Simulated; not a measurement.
# Zn2N3: one candidate structure, part 3 of 3

Aim: relax Zn2N3 from this start, corundum type (R-3c, No. 167), and see where it ends.

DFT PBE, scalar-relativistic, plane waves, PAW. The steps go on from the part before.

**5. Variant: mp_grid.shift [0.5, 0.5, 0.5], lower_state_search standard**

Input file input.yaml:

```yaml
crystal:
  lattice:
    - [2.6477154739, 1.5286592416, 4.3122212515]
    - [-2.6477154739, 1.5286592416, 4.3122212515]
    - [0.0, -3.0573184832, 4.3122212515]
  atoms:
    - { symbol: Zn, position: [0.3578786375, 0.3578786375, 0.3578786375] }
    - { symbol: Zn, position: [0.1421213625, 0.1421213625, 0.1421213625] }
    - { symbol: Zn, position: [0.6421213625, 0.6421213625, 0.6421213625] }
    - { symbol: Zn, position: [0.8578786375, 0.8578786375, 0.8578786375] }
    - { symbol: "N", position: [0.5511291857, 0.9488708143, 0.25] }
    - { symbol: "N", position: [0.25, 0.5511291857, 0.9488708143] }
    - { symbol: "N", position: [0.9488708143, 0.25, 0.5511291857] }
    - { symbol: "N", position: [0.4488708143, 0.0511291857, 0.75] }
    - { symbol: "N", position: [0.75, 0.4488708143, 0.0511291857] }
    - { symbol: "N", position: [0.0511291857, 0.75, 0.4488708143] }
basis:
  ecutwfc: 420
kpoints:
  mp_grid: { grid: [12, 12, 12], shift: [0.5, 0.5, 0.5] }
hamiltonian:
  xc: pbe
scf:
  occupations: { method: gaussian, width: 0.1 }
  lower_state_search: standard
output:
  forces: true
  eigenvalues: true
  stress: true
```

Command:

```sh
dft run input.yaml --threads 1 --pin off --max-ram 2560MiB --backend cpu --events-out ev --progress --plain --runs-dir out
```

Log, shortened:

```text
Warning: RAYON_NUM_THREADS=1 ignored (pool sized by the plan → 1); use --threads N
[...]
Pseudopotentials: kind: paw
Pseudopotential: Zn, paw, valence charge 12, recommended cutoff 420 eV (normal), Zn.paw
Pseudopotential: N, paw, valence charge 5, recommended cutoff 420 eV (normal), N.paw
Functional definition: PBE
[...]
Crystal: 10 atoms, lattice volume = 104.721 Å³
[...]
  atom   5  N      0.00517327     0.00000000     0.00000000
  atom   6  N     -0.00258663     0.00448018     0.00000000
  atom   7  N     -0.00258663    -0.00448018    -0.00000000
  atom   8  N     -0.00517327     0.00000000     0.00000000
[...]
--- Stress (GPa, compression-positive) ---
        0.056332       0.000000      -0.000000
       -0.000000       0.056332      -0.000000
        0.000000      -0.000000      -0.006587
  P = ⅓ Tr σ = 0.0354 GPa (0.354 kbar)
--- Band table (eV; the first three rows and the last of 182) ---
[...]
```

It took 67 s on 1 thread of Arm Neoverse V1, shared host; peak memory 0.81 GiB.

| run | ending | energy change | pressure (GPa) | gap (eV) | force (eV/Å) | cycles | time |
| --- | --- | --- | --- | --- | --- | --- | --- |
| step 4 | converged | 0 | 0.0 | 0.00 | 0.00 | - | 7.4 min |
| variant | converged | 0.0 meV/atom | 0.0 | 0.00 | 0.01 | 8 | 67 s |

Changing the k-point mesh and search for lower states hardly moves the energy: 0.0 meV/atom.

**6. Results**

This closing draws on all 3 parts. Changes of volume or cell count from the first structure of part 1.

Formation energies count from the elements, computed with the same settings in runs not shown here.

| quantity | value |
| --- | --- |
| cell (conventional) | a = 5.295 Å, b = 5.295 Å, c = 12.937 Å, α = 90.00°, β = 90.00°, γ = 120.00° |
| space group | R-3c (No. 167) |
| volume | 10.47 Å³/atom |
| gap on the mesh | none (metal) |
| formation energy from the elements | +1.487 eV/atom |

What this shows: The space group stayed R-3c, and from the first guess the volume went from 10.04 to 10.47 Å³/atom. The formation energy of +1.49 eV/atom is positive, so the elements lie lower than this structure; another structure of the compound can lie lower. Spin polarisation is off in the runs that give these values; a magnetic solution could lie lower.
